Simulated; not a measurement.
A first try at a single point in a Gaussian basis of C₃H₈Zn, SMILES C[CH2][Zn][CH3], using the DFT code, driven from Python.

`run_energy.py`:
```python
"""Electronic structure of the C3H8Zn molecule."""

from pathlib import Path

import dft as az

BASIS_SET = "def2-SVPD"
FUNCTIONAL = "r2scan"

geometry_ang = [
    ("C", [-0.8984, 1.2244, 0.287]),
    ("C", [-0.4906, 0.0592, 1.0702]),
    ("Zn", [0.7953, -1.0563, 0.4435]),
    ("C", [1.2945, -1.206, -1.0725]),
    ("H", [-1.3367, 0.9311, -0.7267]),
    ("H", [-1.7468, 1.8212, 0.8269]),
    ("H", [-0.0627, 1.9571, 0.1157]),
    ("H", [-0.0479, 0.4017, 2.0485]),
    ("H", [-1.3314, -0.6198, 1.2693]),
    ("H", [1.636, -0.2105, -1.2694]),
    ("H", [0.2814, -1.3728, -1.6339]),
    ("H", [1.9843, -1.9844, -1.3247]),
]
system = az.Crystal.molecule()
for symbol, xyz in geometry_ang:
    system = system.atom(symbol, xyz)

model = system.calculation()
model = model.basis(gaussian=BASIS_SET)
model = model.functional(FUNCTIONAL)
model = model.orbitals()
done = model.run(cores=2, threads=1, pin="off", runs_dir="runs")
summary = done.report

for key in ("converged", "free_energy_ev", "reference_energy_ev", "n_frozen", "n_occupied", "n_virtual"):
    print(f"{key:22s} {summary[key]}")

lines = Path(summary["orbitals_path"]).read_text().splitlines()
field_of = lambda key: [line.split("=")[1].strip() for line in lines if line.startswith(key)]
orbitals = [(27.211386 * float(e), s, float(n)) for e, s, n in zip(field_of("Ene="), field_of("Spin="), field_of("Occup="))]
homo = max(e for e, _, n in orbitals if n > 0.5)
lumo = min(e for e, _, n in orbitals if n < 0.5)
print(f"HOMO {homo:.3f} eV, LUMO {lumo:.3f} eV, gap {lumo - homo:.3f} eV")
```

```console
$ python run_energy.py
Traceback (most recent call last):
  File "run_energy.py", line 32, in <module>
    done = model.run(cores=2, threads=1, pin="off", runs_dir="runs")
TypeError: Calculation.run() got an unexpected keyword argument 'cores'
$ echo $?
1
```

Why does it end like this?

The fault: run() has no such keyword. The change:

```diff
--- before
+++ after
@@ -31,3 +31,3 @@
 model = model.orbitals()
-done = model.run(cores=2, threads=1, pin="off", runs_dir="runs")
+done = model.run(threads=1, pin="off", runs_dir="runs")
 summary = done.report
```

The mended script runs so:

`python run_energy.py` gives:
```text
converged              True
free_energy_ev         -51646.863214007055
reference_energy_ev    -51646.863214007055
n_frozen               0
n_occupied             [28, 28]
n_virtual              [130, 130]
HOMO -4.790 eV, LUMO -1.342 eV, gap 3.449 eV
```

Total energies depend on the basis set; only differences at equal settings carry meaning. The geometry is a force-field or estimated start, not a minimum of this method, and the basis set is short of its limit. Levels such as HOMO and LUMO are orbital energies: with these approximate functionals they aren't the ionisation energy and electron affinity, and their gap isn't the fundamental gap. Run time: 6 s on 1 thread of Intel(R) Xeon(R) 6975P-C (Granite Rapids) (shared host), peak memory 0.27 GiB.

(Lines on the test bed's own set-up are left out of the output.)
